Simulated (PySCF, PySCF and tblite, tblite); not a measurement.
# C7H8O: telling isomers apart by computed NMR, part 2 of 4

PySCF and tblite. Atoms count from 0. Earlier steps stand in the parts before.

## 9. Averages, isomer B: properties at B97-2/pcSseg-1 in chloroform

The job: settings as JSON, then the geometry in Å.

```
{"job": {"study": "conf", "smiles": "CC=C1C=COC=C1", "search": {"seed": 8775, "n_embed": 60, "ff_keep": 14, "window": 2.5, "nmax": 6, "temps": [250, 298.15, 350], "t_ref": 298.15, "order": 0.002}, "level": {"nmr": {"xc": "B97-2", "basis": "pcSseg-1", "solvent": "chloroform"}, "sp": {"xc": "B3LYP", "basis": "def2-SVP", "solvent": "chloroform"}}, "kind": "conf"}, "charge": 0, "multiplicity": 1}
C      2.510548    -0.289401    -0.354975
C      1.123609    -0.779124    -0.603368
C     -0.022183    -0.237224    -0.160773
C     -0.143182     0.957091     0.664676
C     -1.336209     1.413992     1.048998
O     -2.526870     0.841702     0.729241
C     -2.456265    -0.278120    -0.040215
C     -1.320158    -0.819667    -0.480165
H      3.096728    -1.062547     0.144274
H      2.528944     0.605956     0.258621
H      3.004806    -0.069178    -1.302551
H      1.059525    -1.672262    -1.211528
H      0.741495     1.486646     0.974445
H     -1.476935     2.293776     1.659105
H     -3.438930    -0.672845    -0.250105
H     -1.352522    -1.709853    -1.087092
```

What it wrote:

```text
conformer  sym    E(xTB)   E(DFT)   G(298.15 K)  weight  dipole/D
    1     Cs      0.000    0.000    0.000   1.0000    0.178

mean shielding (ppm) by class
class atoms           250 K   298.15 K      350 K
  0 C  0            171.085    171.085    171.085
  1 C  1             75.364     75.364     75.364
  2 C  2             57.973     57.973     57.973
  3 C  3             75.906     75.906     75.906
  4 C  4             38.247     38.247     38.247
  5 O  5            148.104    148.104    148.104
  6 C  6             40.798     40.798     40.798
  7 C  7              68.11      68.11      68.11
  8 H  8,9,10         30.01      30.01      30.01
  9 H  11             27.05      27.05      27.05
 10 H  12            25.734     25.734     25.734
 11 H  13            25.078     25.078     25.078
 12 H  14            25.241     25.241     25.241
 13 H  15            26.059     26.059     26.059
```

The search (ETKDG and KDG, MMFF94s, GFN2-xTB) embedded 60 structures, kept 1 distinct ones after the force field and 1 after xTB; 1 was carried on (window 2.5 kcal/mol at the search's own energies). Energies: B3LYP/def2-SVP in chloroform with D3(BJ).

The conformers at 298 K:

```csv
no.,group,mirror pair,ΔE xTB,ΔE DFT,ΔG,weight (%),μ (D),"A, B, C (GHz)"
1,Cs,no,0.00,0.00,0.00,100.0,0.18,"5.23, 1.45, 1.15"
```

Energies in kcal/mol. ΔG holds xTB vibrations and rotation, symmetry numbers and mirror pairs.

Shifts against references run at the same level (¹H TMS 31.80, ¹³C TMS 186.8 ppm of shielding), by class of atoms, at 298 K:

```
      atoms                                                  environment    average
         C4                                 alkene carbon bearing oxygen      148.6
         C6                                 alkene carbon bearing oxygen      146.0
         C2                              fully substituted alkene carbon      128.9
         C7                β carbon of an enol-ether or enamine type C=C      118.7
         C1                                                    alkene CH      111.5
         C3                β carbon of an enol-ether or enamine type C=C      110.9
         C0                                        allylic methyl carbon       15.8
        H13                  hydrogen on an alkene carbon bearing oxygen       6.73
        H14                  hydrogen on an alkene carbon bearing oxygen       6.56
        H12  hydrogen on a β carbon of an enol-ether or enamine type C=C       6.07
        H15  hydrogen on a β carbon of an enol-ether or enamine type C=C       5.74
        H11                                     hydrogen on an alkene CH       4.75
H8, H9, H10                         hydrogen on an allylic methyl carbon       1.79
         O5                                                 ether oxygen  148.1 (σ)
```

Effective distances for nuclear Overhauser effects, ⟨r⁻⁶⟩^(−1/6) over all pairs of two classes (Å): H11···H15 2.42; H12···H13 2.46; H14···H15 2.48; H8···H12 2.51; H8···H11 2.64; H11···H12 3.85.

## 10. GFN2-xTB relaxation, isomer C, conformer 1

The job: settings as JSON, then the geometry in Å.

```
{"job": {"xc": "GFN2-xTB", "basis": "xTB", "kind": "relax"}, "charge": 0, "multiplicity": 1}
C     -2.686100    -0.050700    -0.179400
O     -1.650500     0.912300    -0.100400
C     -0.358100     0.417500    -0.067700
C      0.627400     1.405600     0.007400
C      1.976000     1.038300     0.052300
C      2.334200    -0.304000    -0.016200
C      1.353000    -1.280800    -0.104200
C      0.007200    -0.919200    -0.125100
H     -2.628300    -0.620300    -1.110700
H     -2.701500    -0.713800     0.696000
H     -3.646600     0.495300    -0.184900
H      0.344900     2.444600     0.063400
H      2.736100     1.810900     0.122800
H      3.392500    -0.586900     0.006000
H      1.630800    -2.324200    -0.144100
H     -0.738600    -1.715600    -0.185200
```

What it wrote:

```text
step      E/eV     max force
  0    -628.88956    1.003
  1    -628.91847    0.503
  2    -628.92843    0.249
  3    -628.93508    0.197
  4    -628.93757    0.160
  5    -628.93930    0.123
  6    -628.94036    0.094
  7    -628.94118    0.063
  8    -628.94160    0.046
  9    -628.94178    0.036
 10    -628.94178    0.036
 11    -628.94183    0.028
 12    -628.94192    0.017
 13    -628.94194    0.011
 14    -628.94197    0.010
 15    -628.94198    0.009
 16    -628.94199    0.008
 17    -628.94200    0.008
 18    -628.94202    0.009
 19    -628.94203    0.009
 20    -628.94204    0.007
 21    -628.94204    0.007
 22    -628.94205    0.006
 23    -628.94205    0.007
 24    -628.94206    0.006
 25    -628.94206    0.005
 26    -628.94207    0.002
```

Gain 0.053 eV; displacement 0.02 Å root mean square.

## 11. Shieldings, isomer C, conformer 1: B97-2/pcSseg-1 in chloroform

The job: settings as JSON, then the geometry in Å.

```
{"job": {"xc": "B97-2", "basis": "pcSseg-1", "solvent": "chloroform", "kind": "nmr", "pop": false}, "charge": 0, "multiplicity": 1}
C     -2.688495    -0.051297    -0.178443
O     -1.640279     0.881635    -0.091757
C     -0.357308     0.420165    -0.069550
C      0.636048     1.396855     0.017487
C      1.966723     1.037105     0.045491
C      2.331696    -0.299479    -0.011964
C      1.349899    -1.267835    -0.097655
C      0.008932    -0.919452    -0.126902
H     -2.630693    -0.638320    -1.101040
H     -2.697738    -0.728241     0.682284
H     -3.606011     0.535211    -0.183662
H      0.333356     2.431231     0.061376
H      2.725471     1.802738     0.112088
H      3.373408    -0.581145     0.009898
H      1.622368    -2.312310    -0.142854
H     -0.734976    -1.697917    -0.194788
```

What it wrote:

```text
coarse grid: 13648 points
cycle   1  E = -346.4982377127  dE =  1.330e+00  |g| = 5.465e-01  |ddm| = 3.832e+00
cycle   2  E = -346.4672307612  dE =  3.101e-02  |g| = 7.010e-01  |ddm| = 1.113e+00
cycle   3  E = -346.5594788455  dE = -9.225e-02  |g| = 1.007e-01  |ddm| = 6.280e-01
cycle   4  E = -346.5614183568  dE = -1.940e-03  |g| = 3.027e-02  |ddm| = 9.491e-02
cycle   5  E = -346.5616213274  dE = -2.030e-04  |g| = 6.780e-03  |ddm| = 3.027e-02
cycle   6  E = -346.5616299797  dE = -8.652e-06  |g| = 3.125e-03  |ddm| = 8.241e-03
final grid: 132640 points
cycle   7  E = -346.6107543159  dE = -6.265e-05  |g| = 7.739e-03  |ddm| = 5.197e-02
cycle   8  E = -346.6107324179  dE =  2.190e-05  |g| = 1.274e-02  |ddm| = 1.674e-02
cycle   9  E = -346.6107664780  dE = -3.406e-05  |g| = 6.366e-04  |ddm| = 1.117e-02
cycle  10  E = -346.6107665618  dE = -8.373e-08  |g| = 2.905e-04  |ddm| = 7.870e-04
cycle  11  E = -346.6107665823  dE = -2.058e-08  |g| = 6.227e-05  |ddm| = 2.816e-04
cycle  12  E = -346.6107665831  dE = -8.101e-10  |g| = 2.355e-05  |ddm| = 7.140e-05
converged SCF energy = -346.6107665831

GIAO shielding tensors (ppm)
atom      isotropic    diamagn.    paramagn.     s11        s22        s33       span
  0 C      130.461     244.966    -114.505    102.469    111.184    177.730     75.261
  1 O      230.157     397.969    -167.812    130.274    275.900    284.298    154.023
  2 C       22.399     255.078    -232.678    -58.238     10.964    114.471    172.709
  3 C       65.915     252.629    -186.714    -21.636     54.514    164.868    186.504
  4 C       54.141     253.218    -199.077    -53.692     40.430    175.684    229.376
  5 C       63.819     253.861    -190.042    -40.550     52.883    179.122    219.672
  6 C       53.980     253.327    -199.347    -54.918     40.884    175.973    230.890
  7 C       75.557     257.852    -182.294    -11.719     56.463    181.928    193.648
  8 H       27.927      29.359      -1.432     24.490     25.603     33.688      9.198
  9 H       27.929      29.556      -1.627     24.502     25.584     33.700      9.198
 10 H       27.471      27.526      -0.056     23.014     26.125     33.274     10.260
 11 H       24.562      31.792      -7.230     20.655     24.597     28.433      7.778
 12 H       24.164      30.019      -5.855     20.765     24.882     26.846      6.082
 13 H       24.578      30.074      -5.496     21.303     25.557     26.873      5.570
 14 H       24.136      30.831      -6.694     20.685     24.618     27.105      6.419
 15 H       24.840      33.669      -8.829     20.497     24.588     29.435      8.938
```

Run time: 23 s. Hardware: 1 thread of AMD EPYC 7R43, shared host.

This run: HOMO -6.27 eV, LUMO -0.24 eV; dipole 1.71 D.

## 12. Single-point energy, isomer C, conformer 1: B3LYP/def2-SVP in chloroform

Changed since step 11:

```diff
@@ -1,2 +1,2 @@
-{"job": {"xc": "B97-2", "basis": "pcSseg-1", "solvent": "chloroform", "kind": "nmr", "pop": false}, "charge": 0, "multiplicity": 1}
+{"job": {"xc": "B3LYP", "basis": "def2-SVP", "solvent": "chloroform", "kind": "sp"}, "charge": 0, "multiplicity": 1}
 C     -2.688495    -0.051297    -0.178443
```

What it wrote:

```text
coarse grid: 13648 points
cycle   1  E = -346.3803057055  dE =  1.254e+00  |g| = 5.677e-01  |ddm| = 5.246e+00
cycle   2  E = -346.3385211197  dE =  4.178e-02  |g| = 7.515e-01  |ddm| = 1.383e+00
cycle   3  E = -346.4491289362  dE = -1.106e-01  |g| = 1.107e-01  |ddm| = 7.474e-01
cycle   4  E = -346.4515931797  dE = -2.464e-03  |g| = 3.230e-02  |ddm| = 1.246e-01
cycle   5  E = -346.4518289129  dE = -2.357e-04  |g| = 8.244e-03  |ddm| = 4.094e-02
cycle   6  E = -346.4518429132  dE = -1.400e-05  |g| = 3.358e-03  |ddm| = 1.175e-02
cycle   7  E = -346.4518456984  dE = -2.785e-06  |g| = 7.093e-04  |ddm| = 4.212e-03
final grid: 132640 points
cycle   8  E = -346.5245513807  dE = -4.381e-05  |g| = 5.571e-03  |ddm| = 5.832e-02
cycle   9  E = -346.5245485274  dE =  2.853e-06  |g| = 6.830e-03  |ddm| = 1.289e-02
cycle  10  E = -346.5245593077  dE = -1.078e-05  |g| = 1.186e-03  |ddm| = 6.695e-03
cycle  11  E = -346.5245595864  dE = -2.787e-07  |g| = 1.118e-04  |ddm| = 1.198e-03
cycle  12  E = -346.5245595886  dE = -2.220e-09  |g| = 3.690e-05  |ddm| = 1.680e-04
cycle  13  E = -346.5245595889  dE = -2.256e-10  |g| = 2.317e-05  |ddm| = 6.308e-05
converged SCF energy = -346.5245595889
```

Wall time 11 s (1 thread of AMD EPYC 7R43, shared host).

In short: HOMO -6.15 eV, LUMO -0.20 eV; dipole 1.62 D.

## 13. The ensemble, isomer C: properties at B97-2/pcSseg-1 in chloroform

The job: settings as JSON, then the geometry in Å.

```
{"job": {"study": "conf", "smiles": "COc1ccccc1", "search": {"seed": 8775, "n_embed": 60, "ff_keep": 14, "window": 2.5, "nmax": 6, "temps": [250, 298.15, 350], "t_ref": 298.15, "order": 0.002}, "level": {"nmr": {"xc": "B97-2", "basis": "pcSseg-1", "solvent": "chloroform"}, "sp": {"xc": "B3LYP", "basis": "def2-SVP", "solvent": "chloroform"}}, "kind": "conf"}, "charge": 0, "multiplicity": 1}
C     -2.688495    -0.051297    -0.178443
O     -1.640279     0.881635    -0.091757
C     -0.357308     0.420165    -0.069550
C      0.636048     1.396855     0.017487
C      1.966723     1.037105     0.045491
C      2.331696    -0.299479    -0.011964
C      1.349899    -1.267835    -0.097655
C      0.008932    -0.919452    -0.126902
H     -2.630693    -0.638320    -1.101040
H     -2.697738    -0.728241     0.682284
H     -3.606011     0.535211    -0.183662
H      0.333356     2.431231     0.061376
H      2.725471     1.802738     0.112088
H      3.373408    -0.581145     0.009898
H      1.622368    -2.312310    -0.142854
H     -0.734976    -1.697917    -0.194788
```

What it wrote:

```text
conformer  sym    E(xTB)   E(DFT)   G(298.15 K)  weight  dipole/D
    1     Cs      0.000    0.000    0.000   1.0000    1.615

mean shielding (ppm) by class
class atoms           250 K   298.15 K      350 K
  0 C  0            130.461    130.461    130.461
  1 O  1            230.157    230.157    230.157
  2 C  2             22.399     22.399     22.399
  3 C  3,7           70.736     70.736     70.736
  4 C  4,6            54.06      54.06      54.06
  5 C  5             63.819     63.819     63.819
  6 H  8,9,10        27.776     27.776     27.776
  7 H  11,15         24.701     24.701     24.701
  8 H  12,14          24.15      24.15      24.15
  9 H  13            24.578     24.578     24.578
```

The search (ETKDG and KDG, MMFF94s, GFN2-xTB) embedded 60 structures, kept 1 distinct ones after the force field and 1 after xTB; 1 was carried on (window 2.5 kcal/mol at the search's own energies). Energies: B3LYP/def2-SVP in chloroform with D3(BJ).

Conformer by conformer (298 K):

```
no.  group  mirror pair  ΔE xTB  ΔE DFT    ΔG  weight (%)  μ (D)  C0–O1–C2–C3 (°)     A, B, C (GHz)
  1     Cs           no    0.00    0.00  0.00       100.0   1.61             -180  5.12, 1.57, 1.21
```

Energies in kcal/mol. ΔG holds xTB vibrations and rotation, symmetry numbers and mirror pairs.

Shifts against references run at the same level (¹H TMS 31.80, ¹³C TMS 186.8 ppm of shielding), by class of atoms, at 298 K:

| atoms | environment | average |
| --- | --- | --- |
| C2 | aromatic carbon bearing oxygen | 164.4 |
| C4, C6 | aromatic CH | 132.8 |
| C5 | aromatic CH | 123.0 |
| C3, C7 | aromatic CH | 116.1 |
| C0 | methyl carbon bonded to O | 56.4 |
| H12, H14 | hydrogen on an aromatic CH | 7.65 |
| H13 | hydrogen on an aromatic CH | 7.23 |
| H11, H15 | hydrogen on an aromatic CH | 7.10 |
| H8, H9, H10 | hydrogen on a methyl carbon bonded to O | 4.03 |
| O1 | ether oxygen | 230.2 (σ) |

Effective distances for nuclear Overhauser effects, ⟨r⁻⁶⟩^(−1/6) over all pairs of two classes (Å): H12···H13 2.47; H11···H12 2.75; H8···H11 2.80.

## 14. GFN2-xTB relaxation, isomer D, conformer 1

The job: settings as JSON, then the geometry in Å.

```
{"job": {"xc": "GFN2-xTB", "basis": "xTB", "kind": "relax"}, "charge": 0, "multiplicity": 1}
C      3.016700     0.712000    -0.630800
C      1.891900     0.209300     0.219400
C      0.630500     0.112100    -0.173300
C     -0.438500    -0.373000     0.661800
C     -1.722100    -0.486800     0.311400
C     -2.479600    -0.207100    -0.867300
C     -3.508900    -0.650200    -0.147300
O     -2.783900    -0.886900     0.898700
H      2.666600     1.003500    -1.625200
H      3.768700    -0.060000    -0.743200
H      3.468000     1.586300    -0.161900
H      2.172000    -0.105800     1.236500
H      0.348500     0.427400    -1.174300
H     -0.177800    -0.694000     1.676000
H     -2.287700     0.189800    -1.851900
H     -4.571900    -0.767700    -0.352100
```

What it wrote:

```text
step      E/eV     max force
  0    -625.71068    9.089
  1    -626.21113    4.381
  2    -626.38100    1.892
  3    -626.45041    0.391
  4    -626.45561    0.256
  5    -626.46150    0.225
  6    -626.46808    0.205
  7    -626.46981    0.085
  8    -626.47065    0.077
  9    -626.47130    0.070
 10    -626.47186    0.073
 11    -626.47234    0.073
 12    -626.47273    0.063
 13    -626.47307    0.057
 14    -626.47341    0.065
 15    -626.47380    0.065
 16    -626.47418    0.058
 17    -626.47444    0.045
 18    -626.47462    0.031
 19    -626.47462    0.031
 20    -626.47469    0.030
 21    -626.47485    0.025
 22    -626.47489    0.026
 23    -626.47496    0.023
 24    -626.47506    0.033
 25    -626.47510    0.027
 26    -626.47516    0.022
 27    -626.47522    0.016
 28    -626.47525    0.017
 29    -626.47530    0.018
 30    -626.47537    0.026
 31    -626.47546    0.034
 32    -626.47557    0.026
 33    -626.47568    0.029
 34    -626.47581    0.029
 35    -626.47596    0.030
 36    -626.47607    0.027
 37    -626.47615    0.020
 38    -626.47620    0.017
 39    -626.47625    0.018
 40    -626.47630    0.018
 41    -626.47633    0.020
 42    -626.47636    0.019
 43    -626.47641    0.021
 44    -626.47646    0.023
 45    -626.47650    0.013
 46    -626.47652    0.012
 47    -626.47654    0.009
 48    -626.47655    0.010
 49    -626.47656    0.007
 50    -626.47657    0.006
 51    -626.47657    0.005
 52    -626.47658    0.006
 53    -626.47658    0.008
 54    -626.47659    0.007
 55    -626.47659    0.004
 56    -626.47660    0.003
```

Gain 0.766 eV; displacement 0.07 Å root mean square.

GFN2-xTB relaxation, isomer D, conformer 2:

The job: settings as JSON, then the geometry in Å.

```
{"job": {"xc": "GFN2-xTB", "basis": "xTB", "kind": "relax"}, "charge": 0, "multiplicity": 1}
C      2.827800     0.375200     0.162800
C      1.386700    -0.049900     0.063000
C      0.669200     0.018000    -1.045900
C     -0.710300    -0.407000    -1.206100
C     -1.703300    -0.320000    -0.297200
C     -1.864900     0.198300     1.003800
C     -3.126800    -0.204900     0.869500
O     -2.937600    -0.655300    -0.311200
H      2.928000     1.157600     0.922500
H      3.191100     0.769600    -0.781800
H      3.444100    -0.471000     0.453900
H      0.959000    -0.465900     0.985900
H      1.118700     0.382800    -1.956500
H     -0.951900    -0.855500    -2.163300
H     -1.243300     0.697800     1.743600
H     -3.994200    -0.161000     1.545700
```

What it wrote:

```text
step      E/eV     max force
  0    -625.43405   10.053
  1    -625.93986    6.102
  2    -626.23562    2.071
  3    -626.33400    0.396
  4    -626.34012    0.305
  5    -626.34755    0.322
  6    -626.35494    0.309
  7    -626.35783    0.151
  8    -626.35926    0.120
  9    -626.36085    0.157
 10    -626.36268    0.170
 11    -626.36478    0.145
 12    -626.36663    0.114
 13    -626.36792    0.091
 14    -626.36882    0.082
 15    -626.36959    0.063
 16    -626.37019    0.057
 17    -626.37065    0.056
 18    -626.37110    0.062
 19    -626.37166    0.060
 20    -626.37227    0.054
 21    -626.37274    0.049
 22    -626.37304    0.039
 23    -626.37304    0.039
 24    -626.37317    0.033
 25    -626.37365    0.051
 26    -626.37379    0.036
 27    -626.37405    0.051
 28    -626.37437    0.063
 29    -626.37459    0.044
 30    -626.37480    0.036
 31    -626.37503    0.043
 32    -626.37533    0.048
 33    -626.37574    0.067
 34    -626.37621    0.064
 35    -626.37665    0.052
 36    -626.37700    0.048
 37    -626.37737    0.050
 38    -626.37787    0.063
 39    -626.37844    0.062
 40    -626.37889    0.043
 41    -626.37923    0.049
 42    -626.37962    0.057
 43    -626.38008    0.058
 44    -626.38057    0.049
 45    -626.38098    0.046
 46    -626.38130    0.049
 47    -626.38156    0.047
 48    -626.38179    0.039
 49    -626.38197    0.034
 50    -626.38212    0.034
 51    -626.38228    0.033
 52    -626.38242    0.040
 53    -626.38254    0.040
 54    -626.38266    0.035
 55    -626.38281    0.030
 56    -626.38297    0.041
 57    -626.38312    0.043
 58    -626.38325    0.035
 59    -626.38337    0.031
 60    -626.38353    0.032
 61    -626.38376    0.037
 62    -626.38397    0.033
 63    -626.38415    0.030
 64    -626.38431    0.035
 65    -626.38447    0.035
 66    -626.38464    0.033
 67    -626.38484    0.046
 68    -626.38511    0.060
 69    -626.38544    0.058
 70    -626.38572    0.070
 71    -626.38603    0.049
 72    -626.38625    0.034
 73    -626.38643    0.036
 74    -626.38661    0.030
 75    -626.38674    0.023
 76    -626.38681    0.020
 77    -626.38687    0.021
 78    -626.38694    0.024
 79    -626.38703    0.021
 80    -626.38712    0.023
 81    -626.38721    0.022
 82    -626.38728    0.020
 83    -626.38734    0.018
 84    -626.38739    0.015
 85    -626.38743    0.013
 86    -626.38745    0.011
 87    -626.38747    0.010
 88    -626.38748    0.008
 89    -626.38749    0.010
 90    -626.38751    0.012
 91    -626.38754    0.013
 92    -626.38757    0.015
 93    -626.38759    0.015
 94    -626.38761    0.013
 95    -626.38764    0.014
 96    -626.38768    0.014
 97    -626.38771    0.013
 98    -626.38773    0.014
 99    -626.38774    0.018
100    -626.38776    0.017
101    -626.38778    0.011
102    -626.38781    0.009
103    -626.38782    0.015
104    -626.38785    0.012
105    -626.38787    0.012
106    -626.38789    0.010
107    -626.38791    0.008
108    -626.38793    0.009
109    -626.38794    0.007
110    -626.38795    0.007
111    -626.38797    0.008
112    -626.38798    0.009
113    -626.38799    0.006
114    -626.38799    0.008
115    -626.38800    0.005
116    -626.38800    0.003
```

The energy fell by 0.954 eV, and the atoms moved 0.29 Å (root mean square).

(Continued in part 3 of 4.)
